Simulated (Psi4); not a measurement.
**TPSS/cc-pVDZ run of BBrCl2 (bromodichloroborane)**

What is the vertical ionisation energy of BBrCl2 (bromodichloroborane) at TPSS/cc-pVDZ? 

The calculation is run with Psi4 1.11.

1 further run of the same task is left out (set aside as unsound or not needed).

## Step 1: Starting point

BBrCl2: 4 atoms, total charge 0, spin state singlet. SMILES: `ClB(Cl)Br`. The coordinates come from a PBE0-D4/def2-TZVP relaxation.

Bond lengths: Cl1–B2 1.735 Å, B2–Cl3 1.735 Å, B2–Br4 1.901 Å. Angles: Cl1–B2–Cl3 120.1°, Cl1–B2–Br4 119.9°, Cl3–B2–Br4 119.9°.

## Step 2: Energy and gradient at TPSS/cc-pVDZ

Contents of bbrcl2.dat:

```
memory 1.6 GB

molecule {
  Cl
  B 1 r2
  Cl 2 r3 1 a3
  Br 2 r4 1 a4 3 d4

  r2 = 1.734618
  r3 = 1.734719
  a3 = 120.13863
  r4 = 1.901389
  a4 = 119.93408
  d4 = -179.98338
  symmetry c1
}

set basis cc-pVDZ
set puream true
set e_convergence 1e-09
set d_convergence 1e-08
set scf_type pk
set dft_radial_points 99
set dft_spherical_points 590

e, wfn = gradient("tpss", return_wfn=True)
oeprop(wfn, "DIPOLE", "MAYER_INDICES", "MULLIKEN_CHARGES")
```

Launch:

```console
$ psi4 -n 1 bbrcl2.dat bbrcl2.out
```

bbrcl2.out:

```text
[...]
  Running in c1 symmetry.
[...]
  Nuclear repulsion =  351.409230160334801
[...]
  Multiplicity = 1
[...]
  Nalpha       = 37
  Nbeta        = 37
[...]
    Number of basis functions: 77
[...]
   @RKS iter   1: -3519.28307461647091   -1.06584e+00   8.58904e-03 ADIIS/DIIS
[...]
   @RKS iter  11: -3519.45932783756234   -4.54747e-13   2.93835e-09 DIIS
[...]
    Orbital Energies [Eh]
    ---------------------
    Doubly Occupied:
       1A   -481.765744     2A   -101.027248     3A   -101.027231
       4A    -61.987681     5A    -55.822640     6A    -55.820680
       7A    -55.819801     8A     -9.267561     9A     -9.267513
      10A     -8.509845    11A     -7.045140    12A     -7.045122
      13A     -7.039177    14A     -7.039158    15A     -7.036651
      16A     -7.036632    17A     -6.739025    18A     -6.352643
      19A     -6.345093    20A     -6.342198    21A     -2.516151
      22A     -2.514433    23A     -2.512349    24A     -2.506623
      25A     -2.506462    26A     -0.827437    27A     -0.789220
      28A     -0.744123    29A     -0.483334    30A     -0.414687
      31A     -0.402462    32A     -0.367079    33A     -0.312839
      34A     -0.309389    35A     -0.305248    36A     -0.290349
[...]
  @RKS Final Energy: -3519.45932783756234
   => Energetics <=
    Nuclear Repulsion Energy =            351.4092301603348005
    One-Electron Energy =               -5585.8871577407353470
    Two-Electron Energy =                1866.8803486303866066
    DFT Exchange-Correlation Energy =    -151.8617488875488846
    Empirical Dispersion Energy =           0.0000000000000000
    VV10 Nonlocal Energy =                  0.0000000000000000
    Total Energy =                      -3519.4593278375623413
[...]
  -Total Gradient:
     Atom            X                  Y                   Z
    ------   -----------------  -----------------  -----------------
       1       -0.000006887651    -0.000008784927     0.013041500493
       2        0.000018033964    -0.004681969059    -0.002741661132
       3       -0.000006887798     0.011240479671    -0.006532080934
       4       -0.000004306105    -0.006565890842    -0.003777057937
[...]
 Multipole Moments:
 ------------------------------------------------------------------------------------
     Multipole            Electronic (a.u.)      Nuclear  (a.u.)        Total (a.u.)
 ------------------------------------------------------------------------------------
 L = 1.  Multiply by 2.5417464519 to convert [e a0] to [Debye]
 Dipole X            :         -0.0013361            0.0013824            0.0000463
 Dipole Y            :          7.0667742           -7.0712102           -0.0044361
 Dipole Z            :          4.0685933           -4.0713879           -0.0027946
 Magnitude           :                                                    0.0052432
[...]
  Mulliken Charges: (a.u.)
   Center  Symbol    Alpha    Beta     Spin     Total
       1    CL     8.51666  8.51666  0.00000 -0.03333
       2     B     2.44544  2.44544  0.00000  0.10911
       3    CL     8.51671  8.51671  0.00000 -0.03341
       4    BR    17.52119 17.52119  0.00000 -0.04238
   Total alpha = 37.00000, Total beta = 37.00000, Total charge = -0.00000
  Mayer Bond Indices:
[...]
```

Wall time 1.7 min (1 thread of Intel Xeon Platinum 8488C (Sapphire Rapids), shared host); peak memory 1 GiB.

## Step 3: The doublet cation

Contents of bbrcl2.json:

```json
{
 "schema_name": "qcschema_input",
 "schema_version": 1,
 "molecule": {
  "schema_name": "qcschema_molecule",
  "schema_version": 2,
  "symbols": ["Cl", "B", "Cl", "Br"],
  "geometry": [1.10000958, 1.2585576, 2.85499823, 0.07029781, -0.07199857, 0.04176295, 0.83960532, -3.17322811, -0.69088387, -1.90503291, 1.87290756, -2.24423875],
  "molecular_charge": 1,
  "molecular_multiplicity": 2,
  "fix_symmetry": "c1",
  "fix_com": true,
  "fix_orientation": true
 },
 "driver": "gradient",
 "model": {
  "method": "tpss",
  "basis": "cc-pVDZ"
 },
 "keywords": {
  "reference": "uks",
  "puream": true,
  "e_convergence": 1e-09,
  "d_convergence": 1e-08,
  "scf_type": "pk",
  "dft_radial_points": 99,
  "dft_spherical_points": 590,
  "maxiter": 200,
  "scf_properties": ["QUADRUPOLE", "WIBERG_LOWDIN_INDICES", "MULLIKEN_CHARGES"]
 }
}
```

Launch:

```console
$ psi4 --qcschema bbrcl2.json -n 1 --memory 1600MB
```

stdout, shortened:

```text
[...]
  Running in c1 symmetry.
[...]
  Nuclear repulsion =  351.409228964059366
[...]
  Multiplicity = 2
[...]
  Nalpha       = 37
  Nbeta        = 36
[...]
    Number of basis functions: 77
[...]
   @UKS iter   1: -3518.95446725552893   -7.37231e-01   7.59304e-03 DIIS/ADIIS
[...]
   @UKS iter  14: -3519.07520119624587   -1.81899e-12   4.94965e-09 DIIS
[...]
   @S^2 Observed:                7.515297640E-01
[...]
  @UKS Final Energy: -3519.07520119624587
   => Energetics <=
    Nuclear Repulsion Energy =            351.4092289640593663
    One-Electron Energy =               -5567.3607711658751214
    Two-Electron Energy =                1848.3799567366093015
    DFT Exchange-Correlation Energy =    -151.5036157310397300
    Empirical Dispersion Energy =           0.0000000000000000
    VV10 Nonlocal Energy =                  0.0000000000000000
    Total Energy =                      -3519.0752011962458710
[...]
 Multipole Moments:
 ------------------------------------------------------------------------------------
     Multipole            Electronic (a.u.)      Nuclear  (a.u.)        Total (a.u.)
 ------------------------------------------------------------------------------------
 L = 1.  Multiply by 2.5417464519 to convert [e a0] to [Debye]
 Dipole X            :         33.0545813          -33.3512095           -0.2966282
 Dipole Y            :        -32.3529689           32.6423731            0.2894042
 Dipole Z            :         41.1664682          -41.5495974           -0.3831292
 Magnitude           :                                                    0.5643856
 L = 2.  Multiply by 1.3450342976 to convert [e a0^2] to [Debye ang]
 Quadrupole XX       :       -190.2392218          159.5992614          -30.6399604
 Quadrupole XY       :        144.2771752         -146.6607499           -2.3835747
[...]
  Mulliken Charges: (a.u.)
   Center  Symbol    Alpha    Beta     Spin     Total
[...]
  -Total Gradient:
     Atom            X                  Y                   Z
    ------   -----------------  -----------------  -----------------
       1        0.001063740802    -0.003208137572    -0.000276810775
       2       -0.004903043696     0.004833588252    -0.005635046214
       3        0.001313061263     0.000856004109     0.002994250334
       4        0.002536928817    -0.002491929652     0.002929902361
[...]
```

The result, in JSON:

```text
{
 "driver": "gradient",
 "model": {
  "method": "tpss",
  "basis": "cc-pVDZ"
 },
 "success": true,
 "return_result": [0.0010637408017384054, -0.0032081375723166106, -0.0002768107745573789, -0.004903043696305502, 0.004833588252276484, -0.005635046214034871, 0.001313061263083018, 0.0008560041091202342, 0.002994250333750184, 0.002536928817398504, -0.0024919296521782874, 0.002929902360762515],
 "properties": {
  "calcinfo_nbasis": 77,
  "calcinfo_nmo": 77,
  "calcinfo_nalpha": 37,
  "calcinfo_nbeta": 36,
  "calcinfo_natom": 4,
  "nuclear_repulsion_energy": 351.40922896405937,
  "return_energy": -3519.075201196246,
  "return_gradient": [0.0010637408017384054, -0.0032081375723166106, -0.0002768107745573789, -0.004903043696305502, 0.004833588252276484, -0.005635046214034871, 0.001313061263083018, 0.0008560041091202342, 0.002994250333750184, 0.002536928817398504, -0.0024919296521782874, 0.002929902360762515],
  "scf_one_electron_energy": -5567.360771165875,
  "scf_two_electron_energy": 1848.3799567366093,
  "scf_xc_energy": -151.50361573103973,
  "scf_dipole_moment": [-0.29662822769034847, 0.28940415789716667, -0.38312922030798546],
  "scf_total_energy": -3519.075201196246,
  "scf_total_gradient": [0.0010637408017384054, -0.0032081375723166106, -0.0002768107745573789, -0.004903043696305502, 0.004833588252276484, -0.005635046214034871, 0.001313061263083018, 0.0008560041091202342, 0.002994250333750184, 0.002536928817398504, -0.0024919296521782874, 0.002929902360762515],
  "scf_iterations": 14
 }
}
```

Run time: 1.9 min. Hardware: 1 thread of Intel Xeon Platinum 8488C (Sapphire Rapids), shared host; peak memory 1 GiB.

## Step 4: Results

Level: TPSS/cc-pVDZ.

| quantity | value |
| --- | --- |
| singlet BBrCl2: total energy | -3519.45933 Eh |
| singlet BBrCl2: dipole moment | 0.01 D |
| singlet BBrCl2: HOMO energy | -7.32 eV |
| singlet BBrCl2: LUMO energy | -2.41 eV |
| singlet BBrCl2: HOMO–LUMO gap | 4.91 eV |
| singlet BBrCl2: largest force on an atom | 0.671 eV/Å |
| doublet cation: total energy | -3519.07520 Eh |
| doublet cation: HOMO energy (highest over α and β) | -14.21 eV |
| doublet cation: LUMO energy (lowest over α and β) | -13.53 eV |
| doublet cation: ⟨S²⟩ | 0.752 |
| doublet cation: largest force on an atom | 0.458 eV/Å |
| vertical ionisation energy (to the doublet cation) | 10.453 eV |

What this shows: The vertical ionisation energy comes to 10.45 eV (241 kcal/mol). The largest force (singlet BBrCl2) is 0.67 eV/Å: the shape isn't a stationary point for this species at this level. The negative HOMO energy of the first species, 7.32 eV, lies 3.13 eV below that difference.
